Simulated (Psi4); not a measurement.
# C4F6 (SMILES FC1=C(F)C(F)(F)C1(F)F) at revPBE/def2-SVP

What is the vertical ionisation energy of C4F6 at revPBE/def2-SVP? 

The calculation is run with Psi4 1.11.

1 further run of the same task is left out (it didn't finish).

### 1 The molecule

The species is C4F6 (10 atoms), meant as a singlet with charge 0. As SMILES, `FC1=C(F)C(F)(F)C1(F)F`. Geometry: relaxed at PBE0-D4/def2-TZVP.

Bond lengths: F1–C2 1.301 Å, C2–C3 1.334 Å, C3–F4 1.301 Å, C3–C5 1.496 Å, C5–F6 1.340 Å, C5–F7 1.340 Å, C2–C8 1.496 Å, C5–C8 1.568 Å, C8–F9 1.340 Å, C8–F10 1.340 Å. Some angles: F1–C2–C3 135.0°, F1–C2–C8 130.6°, C3–C2–C8 94.5°, C2–C3–F4 135.0°, C2–C3–C5 94.5°, F4–C3–C5 130.6°, C3–C5–F6 116.5°, C3–C5–F7 116.5°, C3–C5–C8 85.5°, F6–C5–F7 107.6°.

### 2 Energy and gradient at revPBE/def2-SVP

Input file c4f6.json:

```json
{
  "schema_name": "qcschema_input",
  "schema_version": 1,
  "molecule": {
    "schema_name": "qcschema_molecule",
    "schema_version": 2,
    "symbols": ["F", "C", "C", "F", "C", "F", "F", "C", "F", "F"],
    "geometry": [-0.13628705, -4.37704034, 1.44305156, -0.16542662, -2.09721805, 0.52351083, -1.14579764, -1.01765531, -1.53339937, -2.46786894, -1.80952615, -3.44886356, -0.18375697, 1.56633729, -0.90618037, -1.93069539, 3.34194286, -0.44748715, 1.51512571, 2.55768762, -2.50180842, 0.96842795, 0.29778304, 1.51055258, 0.05028561, 1.16108553, 3.70754817, 3.49595554, 0.37660352, 1.65305682],
    "molecular_charge": 0,
    "molecular_multiplicity": 1,
    "fix_symmetry": "c1"
  },
  "driver": "gradient",
  "model": {
    "method": "revpbe",
    "basis": "def2-SVP"
  },
  "keywords": {
    "puream": true,
    "e_convergence": 1e-09,
    "d_convergence": 1e-08,
    "scf_type": "pk",
    "dft_radial_points": 99,
    "dft_spherical_points": 590,
    "scf_properties": ["MAYER_INDICES", "QUADRUPOLE", "LOWDIN_CHARGES"]
  }
}
```

Started as:

```
$ psi4 --qcschema c4f6.json -n 1 --memory 2200MB
```

stdout:

```text
[...]
  Running in c1 symmetry.
[...]
  Nuclear repulsion =  597.085670754075636
[...]
  Multiplicity = 1
[...]
  Nalpha       = 39
  Nbeta        = 39
[...]
    Number of basis functions: 140
[...]
   @RKS iter   1:  -750.42354047353172    4.33239e-01   4.42437e-03 DIIS/ADIIS
[...]
   @RKS iter  12:  -750.59082808775304   -4.88853e-12   8.49376e-10 DIIS
[...]
    Orbital Energies [Eh]
    ---------------------
    Doubly Occupied:
       1A    -24.342654     2A    -24.342457     3A    -24.306002
       4A    -24.305993     5A    -24.305865     6A    -24.305855
       7A    -10.090303     8A    -10.090186     9A    -10.029413
      10A    -10.028875    11A     -1.181320    12A     -1.171190
      13A     -1.170626    14A     -1.159053    15A     -1.109422
      16A     -1.099485    17A     -0.852131    18A     -0.639337
      19A     -0.631035    20A     -0.567280    21A     -0.564274
      22A     -0.537869    23A     -0.535324    24A     -0.505589
      25A     -0.499826    26A     -0.497216    27A     -0.465407
      28A     -0.440168    29A     -0.419396    30A     -0.415253
      31A     -0.405091    32A     -0.386286    33A     -0.369834
      34A     -0.365136    35A     -0.358574    36A     -0.348919
[...]
  @RKS Final Energy:  -750.59082808775304
   => Energetics <=
    Nuclear Repulsion Energy =            597.0856707540756361
    One-Electron Energy =               -2227.3105487043849280
    Two-Electron Energy =                 963.8823665481997978
    DFT Exchange-Correlation Energy =     -84.2483166856435162
    Empirical Dispersion Energy =           0.0000000000000000
    VV10 Nonlocal Energy =                  0.0000000000000000
    Total Energy =                       -750.5908280877530387
[...]
 Multipole Moments:
 ------------------------------------------------------------------------------------
     Multipole            Electronic (a.u.)      Nuclear  (a.u.)        Total (a.u.)
 ------------------------------------------------------------------------------------
 L = 1.  Multiply by 2.5417464519 to convert [e a0] to [Debye]
 Dipole X            :         -0.0008310           -0.1947142           -0.1955453
 Dipole Y            :         -0.0020230           -0.4625295           -0.4645525
 Dipole Z            :         -0.0006803           -0.1499575           -0.1506378
 Magnitude           :                                                    0.5260596
 L = 2.  Multiply by 1.3450342976 to convert [e a0^2] to [Debye ang]
 Quadrupole XX       :       -271.7258167          233.0469145          -38.6789023
 Quadrupole XY       :        -43.6477713           43.7474352            0.0996640
[...]
  -Total Gradient:
     Atom            X                  Y                   Z
    ------   -----------------  -----------------  -----------------
       1       -0.000099517260     0.020271276365    -0.007907478944
       2       -0.006464517244     0.004361057282    -0.012503085450
       3        0.004873067868    -0.008128778574     0.011280765841
       4        0.011701751619     0.007283551975     0.016844648703
       5       -0.000066508268     0.003236796790    -0.001329909089
       6        0.014700114512    -0.013645294530    -0.004748701892
       7       -0.014627013412    -0.006972098849     0.012740379441
       8        0.001896796502     0.001094664875     0.002728182413
       9        0.008717453372    -0.007064006901    -0.017287039573
      10       -0.020610311256    -0.000386356650     0.000198617391
[...]
```

Run time: 37 s. Hardware: 1 thread of Intel Xeon 6975P-C (Granite Rapids), shared host; peak memory 1.1 GiB.

### 3 The doublet cation: the energy at U-revPBE/def2-SVP

Input file job.py:

```python
import psi4

psi4.set_memory(2200000000)
psi4.set_num_threads(1)
psi4.set_output_file('c4f6.out', False)

m = psi4.geometry("""
1 2
F
C 1 1.300958
C 2 1.334268 1 134.97406
F 3 1.300951 2 134.97424 1 -0.00045
C 3 1.49636 4 130.55078 2 -179.99845
F 5 1.340289 3 116.49619 4 64.37957
F 5 1.340293 6 107.59813 3 132.92868
C 2 1.496356 1 130.55089 3 -179.99437
F 8 1.340299 2 116.49488 1 -64.37534
F 8 1.340283 9 107.59815 2 -132.92858
symmetry c1
""")

psi4.set_options({
    'basis': 'def2-SVP',
    'reference': 'uks',
    'puream': True,
    'e_convergence': 1e-09,
    'd_convergence': 1e-08,
    'scf_type': 'pk',
    'dft_radial_points': 99,
    'dft_spherical_points': 590,
    'maxiter': 100,
})

e_tot, wfn = psi4.energy('revpbe', return_wfn=True)
psi4.oeprop(wfn, 'MAYER_INDICES', 'QUADRUPOLE', 'LOWDIN_CHARGES')
print(f'revpbe energy: {e_tot:.10f} Eh')
```

Started as:

```
$ python job.py
```

c4f6.out:

```text
[...]
  Running in c1 symmetry.
[...]
  Nuclear repulsion =  597.085645377718492
[...]
  Multiplicity = 2
[...]
  Nalpha       = 39
  Nbeta        = 38
[...]
    Number of basis functions: 140
[...]
   @UKS iter   1:  -750.08394012326846    7.72839e-01   3.65426e-03 ADIIS/DIIS
[...]
   @UKS iter  45:  -750.19866091609708   -1.27329e-11   8.24896e-09 DIIS
[...]
   @S^2 Observed:                7.514558757E-01
[...]
    Orbital Energies [Eh]
    ---------------------
    Alpha Occupied:
       1A    -24.605519     2A    -24.605321     3A    -24.546159
       4A    -24.546022     5A    -24.540504     6A    -24.540366
       7A    -10.341188     8A    -10.341065     9A    -10.314952
      10A    -10.314424    11A     -1.432733    12A     -1.424854
      13A     -1.410150    14A     -1.393138    15A     -1.342329
      16A     -1.332019    17A     -1.127103    18A     -0.893718
      19A     -0.879897    20A     -0.805663    21A     -0.804159
      22A     -0.788759    23A     -0.772421    24A     -0.747692
      25A     -0.740349    26A     -0.728953    27A     -0.718821
      28A     -0.693683    29A     -0.661530    30A     -0.652383
      31A     -0.633882    32A     -0.615198    33A     -0.601570
      34A     -0.600214    35A     -0.593820    36A     -0.582607
[...]
  @UKS Final Energy:  -750.19866091609708
   => Energetics <=
    Nuclear Repulsion Energy =            597.0856453777184925
    One-Electron Energy =               -2208.4164767334468706
    Two-Electron Energy =                 944.9006980924864365
    DFT Exchange-Correlation Energy =     -83.7685276528551412
    Empirical Dispersion Energy =           0.0000000000000000
    VV10 Nonlocal Energy =                  0.0000000000000000
    Total Energy =                       -750.1986609160970829
[...]
 Multipole Moments:
 ------------------------------------------------------------------------------------
     Multipole            Electronic (a.u.)      Nuclear  (a.u.)        Total (a.u.)
 ------------------------------------------------------------------------------------
 L = 1.  Multiply by 2.5417464519 to convert [e a0] to [Debye]
 Dipole X            :          0.0527573            0.0000241            0.0527814
 Dipole Y            :         -0.3813681           -0.3701964           -0.7515645
 Dipole Z            :         -0.3817125           -0.3705253           -0.7522377
 Magnitude           :                                                    1.0646580
 L = 2.  Multiply by 1.3450342976 to convert [e a0^2] to [Debye ang]
 Quadrupole XX       :       -185.4088981          150.3808292          -35.0280689
 Quadrupole XY       :          0.0833682           -0.0130018            0.0703665
[...]
```

The script printed:

```text
revpbe energy: -750.1986609161 Eh
```

It took 1.9 min on 1 thread of Intel Xeon 6975P-C (Granite Rapids), shared host; peak memory 1.1 GiB.

### 4 Summary of results

At revPBE/def2-SVP:

| quantity | value |
| --- | --- |
| singlet C4F6: total energy | -750.59083 Eh |
| singlet C4F6: dipole moment | 1.34 D |
| singlet C4F6: HOMO energy | -7.27 eV |
| singlet C4F6: LUMO energy | -1.55 eV |
| singlet C4F6: HOMO–LUMO gap | 5.73 eV |
| singlet C4F6: largest force on an atom | 1.119 eV/Å |
| doublet cation: total energy | -750.19866 Eh |
| doublet cation: HOMO energy (highest over α and β) | -14.02 eV |
| doublet cation: LUMO energy (lowest over α and β) | -13.96 eV |
| doublet cation: ⟨S²⟩ | 0.751 |
| vertical ionisation energy (to the doublet cation) | 10.671 eV |

Removing an electron at fixed nuclei costs 10.67 eV (246 kcal/mol). The largest force (singlet C4F6) is 1.12 eV/Å: the shape isn't a stationary point for this species at this level. −ε(HOMO) before ionisation, 7.27 eV, is 3.40 eV below this ionisation energy.
